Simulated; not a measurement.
# BaOs: candidate structures, part 2 of 3

Aim: relax 2 candidate structures of BaOs by the same steps and rank them by energy.

DFT PBE, scalar-relativistic, plane waves, PAW.

## (4) Relaxation repeated from the new cell (candidate A)

Contents of input.yaml:

```yaml
crystal:
  lattice:
    - [1.6597458405, 0.9582547078, 5.0394911663]
    - [-1.6597458405, 0.9582547078, 5.0394911663]
    - [0.0, -1.9165094156, 5.0394911663]
  atoms:
    - { symbol: Ba, position: [0.0, 0.0, 0.0] }
    - { symbol: Os, position: [0.5, 0.5, 0.5] }
basis:
  ecutwfc: 420
kpoints:
  mp_grid: { grid: [18, 18, 18] }
hamiltonian:
  xc: pbe
scf:
  occupations: { method: gaussian, width: 0.1 }
output:
  forces: true
  stress: true
  eigenvalues: true
  write_density: true
  write_potential: true
  elf: true
  volumetric_format: npy
relax:
  adjacent_minimum: "off"
  f_tol: 0.01
  max_steps: 80
  cell: { stress_tol: 0.05 }
```

Launch:

```sh
$ dft run input.yaml --threads 1 --pin off --max-ram 2560MiB --backend cpu --events-out ev --progress --plain --runs-dir out
```

The log of the run:

```text
Warning: RAYON_NUM_THREADS=1 ignored (pool sized by the plan → 1); use --threads N
basis.fft_grid_basis auto: the FFT boxes are laid along the combinations [[1, -1, 0], [0, 1, 0], [0, -1, 1]] of the cell's own vectors, 3.319, 5.392 and 3.319 Å long. The dense box has 24×40×24 points. Along the cell's own vectors, as sized, it would have 40×40×40, 2.78 times as many. Of the 12 symmetry operations that the crystal satisfies within crystal.symmetry.tolerance (time reversal apart; of a slab, those that keep its plane) the dense box along the cell's own vectors carries 12, and the one as laid loses 8 of those. basis.fft_grid_basis: typed keeps the cell's own vectors: state it where this run's energies or levels are differenced outside the engine with another run's, or held beside a run that keeps those vectors. Those combinations have planes normal to reciprocal vector 3, as the cell's own vectors have. Each planar average written beside output.write_density, output.write_potential has a row for each plane of the box: 24. The volumetric files lie along those combinations, not along the cell's own vectors: a cube or XSF file states them, and fields.json those of NumPy files.
Engine: dft, x86_64-unknown-linux-gnu
Pseudopotentials: kind: paw
Pseudopotential: Ba, paw, valence charge 10, recommended cutoff 420 eV (normal), Ba.paw
Pseudopotential: Os, paw, valence charge 16, recommended cutoff 420 eV (normal), Os.paw
Functional definition: PBE
  parameter kappa = 0.804
  parameter beta = 0.06672455060314922
  exchange = pbe_x(kappa = kappa, mu = beta*pi^2/3)
  correlation = pbe_c(beta = beta)
Crystal: 2 atoms, lattice volume = 48.091 Å³
Basis set: ecut = 420 eV, 935 PW (Γ), FFT grids on a1−a2, a2, −a2+a3, exchange–correlation on 48×80×48 points (8 copies of the dense FFT grid, shifted against one another)
Bands: 17, of which v1, the nominal top of the filled ones, is band 13 counted from 1 (12 counted from 0)
Symmetry: 12 space group operations
Space group: R-3m (ITA 166), of the structure as read, at distance tolerance 3.6e-5 Å
k-points: 580 of 5832
Non-local potential: Ba, projectors of the file, l = 0: 3, l = 1: 2, l = 2: 2, l = 3: 2
Non-local potential: Os, projectors of the file, l = 0: 3, l = 1: 2, l = 2: 2, l = 3: 1
PAW form: soft (Blöchl's): semilocal exchange-correlation on the pseudo side does not see the compensation charge
PAW one-centre angular grid: Ba, 194 points (default); XC on 64 Gauss nodes
PAW one-centre angular grid: Os, 590 points (default); XC on 64 Gauss nodes
Initial density: superposition of atomic densities (neutral atoms: chi_scale 0, normalization atom), corrected by the library's trained network
Initial wavefunctions: pseudopotential atomic-orbital guess
Functional: x = pbe(κ = 0.804, μ = 0.2195149727645171), c = pbe(β = 0.06672455060314922)
SCF iter   1: F=—  HF=-17331.034534 eV  |F-HF|=—  |Δ(HF+E_count)|=         —  Δρ=1.00e-2  dr2=1.53e-2  ethr=1.77e-3  ⟨swp⟩=6.7  Hψ=56728  notcnv=0
preconditioner: auto → Kerker (q_TF=auto, 2.463 Å⁻¹)  [metal: Δε(μ)=0.001 eV  Ē_g=8.063 eV  σ=0.100 eV  W_gap=0.01  n_scr=14 (ndim 8)  ℏωp=21.4 eV  f_vac=0.000  D(μ)=3.12/eV (n_scr^D=28)]
SCF iter   2: F=—  HF=-17331.032988 eV  |F-HF|=—  |Δ(HF+E_count)|=   1.55e-3  Δρ=5.56e-3  dr2=5.51e-3  ethr=5.89e-5  ⟨swp⟩=2.0  Hψ=15792  notcnv=0
SCF iter   3: F=—  HF=-17331.032550 eV  |F-HF|=—  |Δ(HF+E_count)|=   4.38e-4  Δρ=1.67e-3  dr2=1.83e-3  ethr=2.12e-5  ⟨swp⟩=2.4  Hψ=14834  notcnv=0
SCF iter   4: F=—  HF=-17331.032313 eV  |F-HF|=—  |Δ(HF+E_count)|=   2.37e-4  Δρ=4.48e-4  dr2=1.12e-4  ethr=7.05e-6  ⟨swp⟩=2.1  Hψ=14171  notcnv=0
SCF iter   5: F=—  HF=-17331.032308 eV  |F-HF|=—  |Δ(HF+E_count)|=   4.97e-6  Δρ=1.02e-4  dr2=7.29e-6  ethr=4.31e-7  ⟨swp⟩=2.2  Hψ=15162  notcnv=0
SCF iter   6: F=—  HF=-17331.032310 eV  |F-HF|=—  |Δ(HF+E_count)|=   1.50e-6  Δρ=1.91e-5  dr2=1.46e-7  ethr=2.80e-8  ⟨swp⟩=2.4  Hψ=16478  notcnv=0
SCF iter   7: F=-17331.032310 eV  HF=-17331.032310 eV  |F-HF|=1.66e-8  |Δ(HF+E_count)|=   7.16e-8  Δρ=5.23e-6  dr2=2.45e-8  ethr=3.85e-10  ⟨swp⟩=10.4  Hψ=70562  notcnv=0
SCF 1 converged in 7 iterations: F = -17331.032310 eV  dr2 = 2.45e-8
relax step   1: F+E_penalty+E_count = -17331.03230989 eV  Δ(F+E_penalty+E_count) = +0.000e0 eV  max|allowed force component| = 1.683e-29 eV/Å  Δτ_max = 0.0000 Å  P = +0.001 GPa  Ω = 48.091 Å³  (7 SCF iters, dr2 threshold 1.00e-7 eV, accepted)
Initial density: handed on by an earlier stage of this run
Initial wavefunctions: pseudopotential atomic-orbital guess (no wavefunctions were taken with the density)
iter 1 solved again at ethr=2.26e-6 eV; its pass at ethr=3.10e-3 eV (dr2=5.87e-4 eV) is discarded
SCF iter   1: F=—  HF=-17331.032312 eV  |F-HF|=—  |Δ(HF+E_count)|=         —  Δρ=6.00e-6  dr2=3.39e-8  ethr=2.26e-6  ⟨swp⟩=3.3  Hψ=80372  notcnv=0
eigensolver tolerance schedule: the retry pair's looser diagonalisation over-reported the residual by 17325.14 of it (diagonalisation noise at an unbounded share of the residual, at the tolerance the schedule requests for it); recorded, not acted on — ethr = c·dr2/N_el stays at c = 1.0e-1
preconditioner: auto → Kerker (q_TF=auto, 2.463 Å⁻¹)  [metal: Δε(μ)=0.001 eV  Ē_g=8.058 eV  σ=0.100 eV  W_gap=0.01  n_scr=14 (ndim 8)  ℏωp=21.4 eV  f_vac=0.000  D(μ)=3.21/eV (n_scr^D=28)]
SCF iter   2: F=—  HF=-17331.032310 eV  |F-HF|=—  |Δ(HF+E_count)|=   2.36e-6  Δρ=2.70e-6  dr2=3.69e-9  ethr=1.30e-10  ⟨swp⟩=4.2  Hψ=25508  notcnv=0
SCF iter   3: F=—  HF=-17331.032310 eV  |F-HF|=—  |Δ(HF+E_count)|=  2.55e-11  Δρ=1.60e-6  dr2=1.79e-9  ethr=1.42e-11  ⟨swp⟩=2.3  Hψ=16002  notcnv=0
SCF iter   4: F=—  HF=-17331.032310 eV  |F-HF|=—  |Δ(HF+E_count)|=  1.78e-10  Δρ=4.00e-7  dr2=1.31e-10  ethr=6.90e-12  ⟨swp⟩=2.6  Hψ=16540  notcnv=0
SCF iter   5: F=-17331.032310 eV  HF=-17331.032310 eV  |F-HF|=7.28e-12  |Δ(HF+E_count)|=  1.46e-11  Δρ=9.67e-8  dr2=2.84e-12  ethr=1.00e-12  ⟨swp⟩=6.0  Hψ=49539  notcnv=0
SCF 2 converged in 5 iterations: F = -17331.032310 eV  dr2 = 2.84e-12
relax step   2: F+E_penalty+E_count = -17331.03230990 eV  Δ(F+E_penalty+E_count) = -1.514e-8 eV  max|allowed force component| = 1.473e-29 eV/Å  Δτ_max = 0.0000 Å  P = +0.001 GPa  Ω = 48.091 Å³  stress off target by 1.37e-3 GPa  SCF on the basis re-selected at this cell (its energy is not comparable with the rows above)  (5 SCF iters)
basis re-selected at this cell: Δ(F+E_penalty+E_count) = -1.514e-8 eV, ΔP = -0.000 GPa vs the last step (what re-selecting the basis moved, of the pressure what is left beyond the Pulay correction that the steps carried, after the strain that the cell walked since its last selection, with what the two solves' SCF thresholds leave and, on support functions, any second-order correction that the steps lacked; it is no measure of the basis error at this ecutwfc). This SCF's stress stands 1.37e-3 GPa from its target on what of the cell is left free (relax.cell.stress_tol is 5.00e-2 GPa) and its largest allowed force component is 1.47e-29 eV/Å (relax.f_tol is 1.00e-2 eV/Å): within both
SCF converged after 5 iterations
Free energy (F): -17331.032310 eV
Harris-Foulkes:  -17331.032310 eV  (|F-HF|=7.28e-12)
Internal energy: -17331.016269 eV  (E = F + TS)
E sigma→0 (E₀):  -17331.024289 eV
Entropy (-TS):   -0.016041 eV (-8.020 meV/atom)
Fermi energy:    14.994654 eV
--- Per-component energies (eV) ---
  E_band       = -191.833605
  E_kinetic    = 736.085296
  E_local      = -1603.307212  (includes V_loc(G=0)·N_el)
  E_nonlocal   = 56.615660
  E_hartree    = 642.119846
  E_xc         = -434.724618
  E_vxc        = -419.727740  (∫ρ·V_xc dr)
  E_paw        = -14238.164523  (= ΣΔE_a)
  E_vpaw       = -245.739176  (= ΣTr[D̂ρ^β])
  E_aug_tail   = -0.000079  (compensation charges beyond the density's cutoff)
  E_ewald      = -2489.640640
  E_smearing   = -0.016041  (= −TS)
  E_closure    = 0.000000  (closes the sum)
  Σ components = -17331.032310   (vs F -17331.032310, Δ=0.00e0)
--- Forces (eV/Å), atoms counted from 1 ---
  atom   1  Ba     0.00000000     0.00000000    -0.00000000
  atom   2  Os     0.00000000     0.00000000    -0.00000000
  max |Σ_I F_I| component: 3.79e-29 eV/Å
--- Stress (GPa, compression-positive) ---
        0.000149       0.000000       0.000000
        0.000000       0.000149      -0.000000
        0.000000      -0.000000       0.001374
  P = ⅓ Tr σ = 0.0006 GPa (0.006 kbar)
--- Band table (eV; the first three rows and the last of 580) ---
  k-point 0: bands = ["-69.9201", "-29.4242", "-29.4242", "-29.1242", "-12.8503", "1.9827", "3.8928", "3.8928", "9.7598", "13.1884", "13.9734", "13.9734", "14.7657", "14.7657", "16.7907", "19.2926", "19.2926"]
  k-point 1: bands = ["-69.9200", "-29.4268", "-29.4248", "-29.1238", "-12.8294", "1.9993", "3.7395", "3.8606", "9.8483", "13.2813", "13.9276", "14.0216", "14.7286", "14.7840", "16.8815", "18.8243", "19.3725"]
  k-point 2: bands = ["-69.9198", "-29.4345", "-29.4268", "-29.1228", "-12.7686", "2.0478", "3.3231", "3.7698", "10.1040", "13.5044", "13.8091", "14.1634", "14.6298", "14.8317", "17.0858", "18.2585", "18.9899"]
  k-point 579: bands = ["-69.9201", "-29.4242", "-29.4242", "-29.1251", "-12.8264", "1.5720", "3.8688", "3.8688", "11.3108", "14.1367", "14.1367", "14.7746", "14.8551", "15.1749", "15.1749", "17.0083", "18.3944"]
--- Relaxed structure (1 steps of the walk, 1 accepted, 1 SCFs on fresh bases) ---
  F+E_penalty+E_count = -17331.03230990 eV   max|allowed force component| = 1.473e-29 eV/Å   (the final SCF, on the basis selected at the relaxed cell)
  cell:  # Å, volume = 48.0906 Å³
    - [1.6597458405008343, 0.9582547077995184, 5.0394911663]
    - [-1.6597458405008343, 0.9582547077995184, 5.0394911663]
    - [0.0, -1.9165094155990368, 5.0394911663]
  atoms:
    - { symbol: Ba, position: [0.0, 0.0, 0.0] }
    - { symbol: Os, position: [0.5, 0.5, 0.5] }
```

Run time: 1.8 min. Hardware: 1 thread of AMD EPYC 7R43 (Zen 3), shared host; peak memory 0.75 GiB.

Step by step:

| step | energy from step 1 (eV/cell) | largest force component (eV/Å) | pressure (GPa) | volume (Å³) |
| --- | --- | --- | --- | --- |
| 1 | 0.0000 | 0.0000 | 0.00 | 48.09 |
| 2 | 0.0000 | 0.0000 | 0.00 | 48.09 |

Step 1 is the start. Step 2 repeats the geometry before it on a plane-wave basis chosen anew for that cell, so its energy need not be comparable with the rows above.

Lengths and angles in the start's conventional setting:

|  | before | after | change |
| --- | --- | --- | --- |
| a (Å) | 3.319 | 3.319 | 0.0 % |
| b (Å) | 3.319 | 3.319 | 0.0 % |
| c (Å) | 15.118 | 15.118 | 0.0 % |
| volume (Å³/atom) | 24.05 | 24.05 | 0.0 % |
| shortest distance (Å) | 3.166 | 3.166 | 0.0 % |
| space group (0.01 Å) | R-3m | R-3m | same |

The run keeps the 12 symmetry operations of the start, so it could not have lowered the symmetry.

The maps below are laid out on this run's own conventional cell (a, b, c = 3.319, 3.319, 15.118 Å).

Density in a lattice plane of the grid's cell (edges 3.32 and 15.12 Å, at 0.000 of the third edge), which holds Ba and Os.

Values in e/Å³, 12 rows by 6 columns:
```
0.32 0.24 0.17 0.17 0.17 0.24
0.14 0.19 0.43 0.76 0.43 0.19
0.08 0.10 0.17 0.22 0.17 0.10
0.08 0.16 0.55 0.90 0.55 0.16
0.37 0.28 0.17 0.14 0.17 0.28
7.84 4.93 0.47 0.19 0.47 4.93
0.37 0.28 0.17 0.14 0.17 0.28
0.08 0.16 0.55 0.90 0.55 0.16
0.08 0.10 0.17 0.22 0.17 0.10
0.14 0.19 0.43 0.76 0.43 0.19
0.32 0.24 0.17 0.17 0.17 0.24
0.21 1.25 0.59 0.13 0.59 1.25
```
Columns run along the first of these edges and rows up along the second, over one cell in 6 and 12 even steps from the bottom left corner. Atoms in the plane (fractional): Ba at (0.00, 0.00), Os at (0.00, 0.50).

ELF in the same plane.

Ten even steps from '0' (0.04) to '9' (0.83):
```
993139
112321
332223
333333
221112
006860
018981
431213
553335
272427
553335
431213
018981
006860
221112
333333
332223
112321
993139
068086
```
Columns run along the first of these edges and rows up along the second, over one cell in 6 and 20 even steps from the bottom left corner. Atoms in the plane (fractional): Ba at (0.00, 0.00), Os at (0.00, 0.50).

Both are smooth fields of the valence electrons: close to the nuclei they are not physical.

## (5) Changing settings: occupations.method cold, occupations.width 0.15

Contents of input.yaml:

```yaml
crystal:
  lattice:
    - [1.6597458405, 0.9582547078, 5.0394911663]
    - [-1.6597458405, 0.9582547078, 5.0394911663]
    - [0.0, -1.9165094156, 5.0394911663]
  atoms:
    - { symbol: Ba, position: [0.0, 0.0, 0.0] }
    - { symbol: Os, position: [0.5, 0.5, 0.5] }
basis:
  ecutwfc: 420
kpoints:
  mp_grid: { grid: [18, 18, 18] }
hamiltonian:
  xc: pbe
scf:
  occupations: { method: cold, width: 0.15 }
output:
  forces: true
  eigenvalues: true
  stress: true
```

Launch:

```sh
$ dft run input.yaml --threads 1 --pin off --max-ram 2560MiB --backend cpu --events-out ev --progress --plain --runs-dir out
```

The log of the run, shortened:

```text
Warning: RAYON_NUM_THREADS=1 ignored (pool sized by the plan → 1); use --threads N
[...]
[... 4 set-up lines as earlier in the session ...]
[...]
Crystal: 2 atoms, lattice volume = 48.091 Å³
[...]
  atom   2  Os     0.00000000    -0.00000000     0.00000000
[...]
--- Stress (GPa, compression-positive) ---
       -0.078658       0.000000       0.000000
        0.000000      -0.078658      -0.000000
        0.000000      -0.000000       0.098725
  P = ⅓ Tr σ = -0.0195 GPa (-0.195 kbar)
--- Band table (eV; the first three rows and the last of 580) ---
  k-point 0: bands = ["-69.9240", "-29.4269", "-29.4269", "-29.1288", "-12.8500", "1.9834", "3.8927", "3.8927", "9.7603", "13.1871", "13.9727", "13.9727", "14.7634", "14.7634", "16.7900", "19.2918", "19.2918"]
[...]
```

It took 39 s on 1 thread of AMD EPYC 7R43 (Zen 3), shared host; peak memory 0.69 GiB.

```csv
run,ending,energy change,pressure (GPa),gap (eV),force (eV/Å),cycles,time
step 4,converged,0,0.0,0.00,0.00,-,1.8 min
variant,converged,+0.2 meV/atom (σ→0),0.0,0.00,0.00,7,39 s
```

Changing the smearing leaves the energy as it was (+0.2 meV/atom).

## (6) Candidate B: CuAu (L1_0) type (P4/mmm, No. 123)

Symmetry: P4/mmm, No. 123, tetragonal system. The conventional cell has a = 3.440 Å, b = 3.440 Å, c = 4.509 Å, α = 90.00°, β = 90.00°, γ = 90.00°. Ba (site symmetry 4/mmm) has 8 Os at 3.32 Å and 4 Ba at 3.44 Å as nearest neighbours. Around Os (site symmetry 4/mmm) lie 8 Ba at 3.32 Å and 4 Os at 3.44 Å.

```cif
data_structure
_symmetry_space_group_name_H-M 'P 1'
_symmetry_Int_Tables_number 1
_cell_length_a 3.4399
_cell_length_b 3.4399
_cell_length_c 4.5087
_cell_angle_alpha 90.000
_cell_angle_beta 90.000
_cell_angle_gamma 90.000
_cell_volume 53.35
loop_
_atom_site_label
_atom_site_type_symbol
_atom_site_fract_x
_atom_site_fract_y
_atom_site_fract_z
_atom_site_occupancy
Ba1 Ba 0.50000 0.50000 0.50000 1
Os1 Os 0.00000 0.00000 0.00000 1
```

## (7) Quick check of gap, pressure and forces (candidate B)

Contents of input.yaml:

```yaml
crystal:
  lattice:
    - [3.439858367, 0.0, 0.0]
    - [0.0, 3.439858367, 0.0]
    - [0.0, 0.0, 4.5086715025]
  atoms:
    - { symbol: Ba, position: [0.5, 0.5, 0.5] }
    - { symbol: Os, position: [0.0, 0.0, 0.0] }
basis:
  ecutwfc: 420
kpoints:
  mp_grid: { grid: [6, 6, 4] }
hamiltonian:
  xc: pbe
scf:
  occupations: { method: gaussian, width: 0.1 }
  lower_state_search: "off"
output:
  forces: true
  stress: true
  eigenvalues: true
```

Launch:

```sh
$ dft run input.yaml --threads 1 --pin off --max-ram 2560MiB --backend cpu --events-out ev --progress --plain --runs-dir out
```

The log of the run, shortened:

```text
Warning: RAYON_NUM_THREADS=1 ignored (pool sized by the plan → 1); use --threads N
[...]
[... 4 set-up lines as earlier in the session ...]
[...]
Crystal: 2 atoms, lattice volume = 53.349 Å³
[...]
  atom   2  Os     0.00000000     0.00000000     0.00000000
[...]
--- Stress (GPa, compression-positive) ---
       -3.276892       0.000000       0.000000
        0.000000      -3.276892       0.000000
        0.000000       0.000000      -0.143614
  P = ⅓ Tr σ = -2.2325 GPa (-22.325 kbar)
--- Band table (eV; the first three rows and the last of 30) ---
  k-point 0: bands = ["-71.7699", "-31.2768", "-31.2768", "-31.0511", "-14.0263", "0.8313", "1.6831", "1.6831", "8.4973", "10.7423", "10.7760", "12.6700", "12.6700", "13.3855", "15.3589", "16.8377", "18.1408"]
[...]
```

Wall time 2.7 s (1 thread of AMD EPYC 7R43 (Zen 3), shared host); peak memory 0.38 GiB.

From the probe: pressure -2.2 GPa, largest force 0.00 eV/Å, gap on this mesh none (metal). By this gap the next run takes a mesh of 16×16×12.

(Part 2 of 3 ends here.)
